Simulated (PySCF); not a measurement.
# C5H7F2NO: a tour of settings, part 2 of 2

PySCF 2.14.0. Atoms count from 0.

## (6) Indirect couplings: OLYP/6-31G*

The job: settings as JSON, then the geometry in Å.

```
{"job": {"kind": "j", "xc": "OLYP", "basis": "6-31G*", "scf": {"max_cycle": 77}}, "charge": 0, "multiplicity": 1}
F      1.933476    -0.276972     0.210887
C      1.326313     0.067553     0.093793
F      1.434844     0.470378    -0.491127
O      0.811400    -0.416570    -0.007095
C      0.127297    -0.167957    -0.004294
C     -0.126413     0.485234    -0.020734
C     -0.922684     0.448767     0.011797
N     -1.101256    -0.294484    -0.121953
C     -0.465670    -0.702794     0.038486
H      1.226490     0.434995     0.539147
H      0.155496     0.977086    -0.050509
H     -1.107486     0.591912     0.543562
H     -1.179622     0.800352    -0.366512
H     -1.224418    -0.355040    -0.640767
H     -0.390428    -1.147536    -0.320314
H     -0.501357    -0.910192     0.579598
```

With the program's defaults for keys left out, this is: OLYP/6-31G* indirect spin-spin coupling, non-relativistic, gas phase.

Log:

```text
final grid: 139056 points
cycle   1  E = -501.0948096660  dE =  3.733e+01  |g| = 4.245e+00  |ddm| = 3.203e+02
cycle   2  E = -479.3903138467  dE =  2.170e+01  |g| = 1.078e+01  |ddm| = 6.205e+03
cycle   3  E = -503.7560921497  dE = -2.437e+01  |g| = 8.785e-01  |ddm| = 6.374e+03
cycle   4  E = -503.7958904288  dE = -3.980e-02  |g| = 7.738e-01  |ddm| = 6.462e+01
cycle   5  E = -503.8725900127  dE = -7.670e-02  |g| = 1.223e-01  |ddm| = 1.278e+01
cycle   6  E = -503.8752420241  dE = -2.652e-03  |g| = 4.386e-02  |ddm| = 1.108e+01
cycle   7  E = -503.8755294887  dE = -2.875e-04  |g| = 9.517e-03  |ddm| = 6.908e-01
cycle   8  E = -503.8755414702  dE = -1.198e-05  |g| = 1.933e-03  |ddm| = 2.063e-01
cycle   9  E = -503.8755420082  dE = -5.380e-07  |g| = 4.401e-04  |ddm| = 1.032e-01
cycle  10  E = -503.8755420349  dE = -2.671e-08  |g| = 1.034e-04  |ddm| = 2.153e-02
cycle  11  E = -503.8755420364  dE = -1.501e-09  |g| = 3.375e-05  |ddm| = 3.027e-03
cycle  12  E = -503.8755420365  dE = -1.510e-10  |g| = 4.681e-06  |ddm| = 6.736e-04
converged SCF energy = -503.8755420365

Indirect spin-spin couplings (Hz)
  i      j    bonds     total        FC       PSO       DSO        SD
  0 F    1 C    1    213.387   228.567   -41.589    15.694    10.715
  0 F    2 F    2  -1748.011 -1524.355  -194.834    -2.258   -26.564
  0 F    3 O    2    366.478   352.706    15.177    -0.649    -0.756
  0 F    4 C    3    317.649   324.128    -3.579    -3.436     0.536
  0 F    5 C    4    -12.799    -9.941     0.294    -2.803    -0.350
  0 F    6 C    5      8.212     8.786     2.047    -2.579    -0.043
  0 F    7 N    5     -0.319    -0.395    -1.030     1.025     0.081
  0 F    8 C    4     71.391    70.464     2.978    -2.096     0.045
  0 F    9 H    2     97.223   105.682    -6.799     0.189    -1.849
  0 F   10 H    5    -19.739    -7.611    -2.917   -10.253     1.042
  0 F   11 H    6    -17.276   -14.167     4.929    -8.311     0.274
  0 F   12 H    6     -5.826    -2.274     6.300    -9.755    -0.098
  0 F   13 H    6     -9.833    -6.589     6.304    -9.368    -0.180
  0 F   14 H    5     26.782    26.953     5.949    -6.601     0.481
  0 F   15 H    5    -12.089   -10.020     4.190    -5.934    -0.325
  1 C    2 F    1    305.992   338.743   -54.085    15.688     5.646
  1 C    9 H    1    -98.569  -113.441   -14.520    29.391         -
  1 C   10 H    4      0.577    -1.018    -2.551     4.147         -
  1 C   11 H    5      1.710     1.617     1.117    -1.024         -
  1 C   12 H    5     -0.986    -0.781     1.445    -1.650         -
  1 C   13 H    5      0.327     1.085     1.450    -2.208         -
  1 C   14 H    4      4.337     5.114     1.264    -2.041         -
  1 C   15 H    4     -0.501    -0.041     0.797    -1.257         -
  2 F    3 O    2    143.693   128.277    14.061    -0.297     1.653
  2 F    4 C    3     62.432    68.737    -6.530     0.573    -0.349
  2 F    5 C    4     61.091    66.665    -6.545     1.906    -0.935
  2 F    6 C    5     13.954    14.028     1.019    -1.241     0.148
  2 F    7 N    5      0.482     0.620    -0.870     0.773    -0.041
  2 F    8 C    4    -10.887    -8.018    -0.377    -2.166    -0.326
  2 F    9 H    2    101.990   105.831    -5.233     2.785    -1.393
  2 F   10 H    5     41.568    41.801   -12.312    14.389    -2.310
  2 F   11 H    6      2.961     4.053     5.318    -6.988     0.579
  2 F   12 H    6     -1.206    -0.912     3.461    -3.326    -0.429
  2 F   13 H    6     -9.202    -6.938     3.037    -4.979    -0.322
  2 F   14 H    5     11.528    17.323     1.469    -6.881    -0.383
  2 F   15 H    5     41.330    47.431     5.003   -11.136     0.033
  3 O    9 H    2    -27.389   -27.369     0.534    -0.554         -
  3 O   10 H    3    -18.494   -19.709     0.932     0.283         -
  3 O   11 H    4      1.200    -0.171     0.040     1.331         -
  3 O   12 H    4      1.267     0.002    -0.327     1.592         -
  3 O   13 H    4      0.890    -0.352     0.147     1.095         -
  3 O   14 H    3    -21.399   -21.526     1.527    -1.401         -
  3 O   15 H    3     -6.210    -6.484     0.911    -0.638         -
  4 C    9 H    3     11.912    12.520    -3.487     2.879         -
  4 C   10 H    2     -0.162     4.599    -5.095     0.335         -
  4 C   11 H    3      2.940     5.183    -1.536    -0.707         -
  4 C   12 H    3      0.844     3.278    -0.019    -2.415         -
  4 C   13 H    3      3.707     4.565    -0.264    -0.594         -
  4 C   14 H    2     -4.787    -3.641    -3.797     2.652         -
  4 C   15 H    2    -12.013   -12.315    -3.030     3.332         -
  5 C    9 H    4     19.909    19.702    -3.843     4.050         -
  5 C   10 H    1   -187.922  -199.172    -8.781    20.031         -
  5 C   11 H    2      6.042     6.311    -1.755     1.487         -
  5 C   12 H    2     -4.415    -3.089    -2.385     1.059         -
  5 C   13 H    3      8.201     9.627     0.366    -1.792         -
  5 C   14 H    3      4.411     6.531     1.455    -3.575         -
  5 C   15 H    3     30.576    32.655    -0.141    -1.939         -
  6 C    9 H    5     -1.758    -1.406     0.287    -0.638         -
  6 C   10 H    2     19.925    22.365    -2.374    -0.066         -
  6 C   11 H    1   -112.084  -126.173    -4.443    18.532         -
  6 C   12 H    1   -157.303  -170.859    -4.711    18.267         -
  6 C   13 H    2     -7.576    -5.900    -1.052    -0.624         -
  6 C   14 H    3     21.455    24.166     1.588    -4.299         -
  6 C   15 H    3      8.443     9.757     0.235    -1.548         -
  7 N   10 H    3    -14.985   -15.845    -0.806     1.667         -
  7 N   11 H    2      5.721     6.451    -0.395    -0.335         -
  7 N   12 H    2      0.675     0.181     0.500    -0.006         -
  7 N   13 H    1     -8.143     4.739    -4.521    -8.361         -
  7 N   14 H    2     -0.613    -0.996     0.442    -0.058         -
  7 N   15 H    2      3.173     4.134    -0.577    -0.384         -
  8 C    9 H    4     -2.200    -1.260     0.797    -1.736         -
  8 C   10 H    3      9.147    11.747     1.699    -4.300         -
  8 C   11 H    3     19.117    20.505     0.082    -1.469         -
  8 C   12 H    3     16.435    19.171     1.510    -4.246         -
  8 C   13 H    2      0.311     2.069    -1.423    -0.335         -
  8 C   14 H    1   -165.109  -177.861    -6.770    19.522         -
  8 C   15 H    1   -119.223  -132.576    -6.273    19.626         -
  9 H   10 H    5     15.919     9.279   -16.276    22.916         -
  9 H   12 H    6     -2.214    -0.708     4.423    -5.928         -
  9 H   13 H    6     -5.541    -2.124     7.392   -10.809         -
  9 H   14 H    5     -4.051    -0.182     8.210   -12.079         -
  9 H   15 H    5     -7.210    -6.177     1.388    -2.421         -
 10 H   11 H    3      9.865    12.077     2.253    -4.465         -
 10 H   12 H    3      6.512     7.817    -2.190     0.885         -
 10 H   13 H    4     -5.972    -0.175     8.574   -14.371         -
 10 H   14 H    4     -7.260    -1.258    11.762   -17.763         -
 10 H   15 H    4     -5.603    -0.268    10.500   -15.835         -
 11 H   12 H    2    -16.187   -16.303     3.724    -3.608         -
 11 H   13 H    3    -44.826   -36.203    16.025   -24.648         -
 11 H   14 H    4    -19.452   -12.775    12.136   -18.813         -
 11 H   15 H    4    -59.326   -59.739    -0.960     1.373         -
 12 H   13 H    3      0.809    -0.413    -6.309     7.532         -
 12 H   14 H    4     -1.576     3.332    10.661   -15.568         -
 12 H   15 H    4    -19.657   -13.169    12.327   -18.815         -
 13 H   14 H    3     10.395     8.740    -6.666     8.321         -
 13 H   15 H    3    -33.163   -25.076    16.106   -24.193         -
 14 H   15 H    2    -20.819   -21.693     1.947    -1.072         -
```

Run time: 43 s. Hardware: 1 thread of Intel Xeon Platinum 8259CL at 2.50GHz, shared host.

The run ended normally, but its values are not to be used for the molecule: all coordinates were scaled by 0.529, as when Å and bohr are mixed up. Its HOMO lies at -0.87 eV, against -6.85 eV in step 2 (PBE0/pcSseg-1), a different level, so the two don't compare directly.

## (7) Comparing the runs: NMR shifts

Shifts (ppm) of some atoms, chosen among heavy atoms and hydrogens apart, means over like atoms, with basis size and wall time:

| run | C4 | C1 | C5 | H11 | H13 | F0 | O3 | functions | time |
| --- | --- | --- | --- | --- | --- | --- | --- | --- | --- |
| PBE0/pcSseg-1 | 163.8 | 123.2 | 108.8 | 3.94 | 1.12 | -100.6 | 173.3 | 188 | 45 s |
| WP04/6-31++G** | 151.5 | 119.6 | 100.6 | 3.74 | 1.62 | -90.7 | 148.9 | 204 | 33 s |

## (8) Outcome

What follows sums up all 2 parts.

| quantity | value |
| --- | --- |
| 13C shifts against TMS (PBE0/pcSseg-1) | 163.8, 123.2, 108.8, 57.0, 57.0 ppm |
| 1H shifts against TMS (PBE0/pcSseg-1, means over atoms taken as alike) | 6.62, 5.16, 3.94, 3.87, 1.12 ppm |
| 19F shifts against CFCl3 (PBE0/pcSseg-1, means over atoms taken as alike) | -100.6 ppm |
| 17O shifts against H2O (PBE0/pcSseg-1) | 173.3 ppm |
| 15N shifts against NH3 (PBE0/pcSseg-1) | 43.6 ppm |
| lowest singlet (PBE0/def2-SVPD) | 5.92 eV (209 nm), f = 0.012 |
| brightest single state of those computed | state 4, 6.93 eV, f = 0.132 |
| lowest triplet | 4.40 eV |
| range of the shift of O3 | 148.9 to 173.3 ppm |
| property runs in this session | 5, of which 0 failed and 2 gave unsound results |

Single values in the summary come from the first sound run of each kind (PBE0/pcSseg-1; PBE0/def2-SVPD), which need not be the best level. C4 (alkene carbon bearing oxygen) lies farthest downfield among carbon, at 163.8 ppm; an sp2 carbon further deshielded by the attached heteroatom. The most deshielded hydrogen is H9 (hydrogen on an sp3 CH bonded to 2 F and O), at 6.62 ppm: its carbon carries F and O, hence the downfield position. The first singlet state (HOMO→LUMO 0.86, HOMO−1→LUMO 0.13) lies at 5.92 eV and is weak; of the 6 states computed, the strongest absorption comes from state 4 at 6.93 eV. The lowest triplet lies 1.52 eV below the lowest singlet (triplets in Tamm-Dancoff, singlets in full TDDFT). At PBE0/def2-SVPD, states above −ε(HOMO) (6.92 eV) lie where TDDFT describes them poorly and they hang on the basis; the brightest is among them. The lowest singlet moves an electron between orbitals on different atoms, a charge-transfer state, which PBE0 without long-range exact exchange places too low; its energy and rank are unsure. Across the 2 runs the shift of O3 moves most, between 148.9 (WP04/6-31++G**) and 173.3 ppm (PBE0/pcSseg-1). Part of that comes from the computed reference.
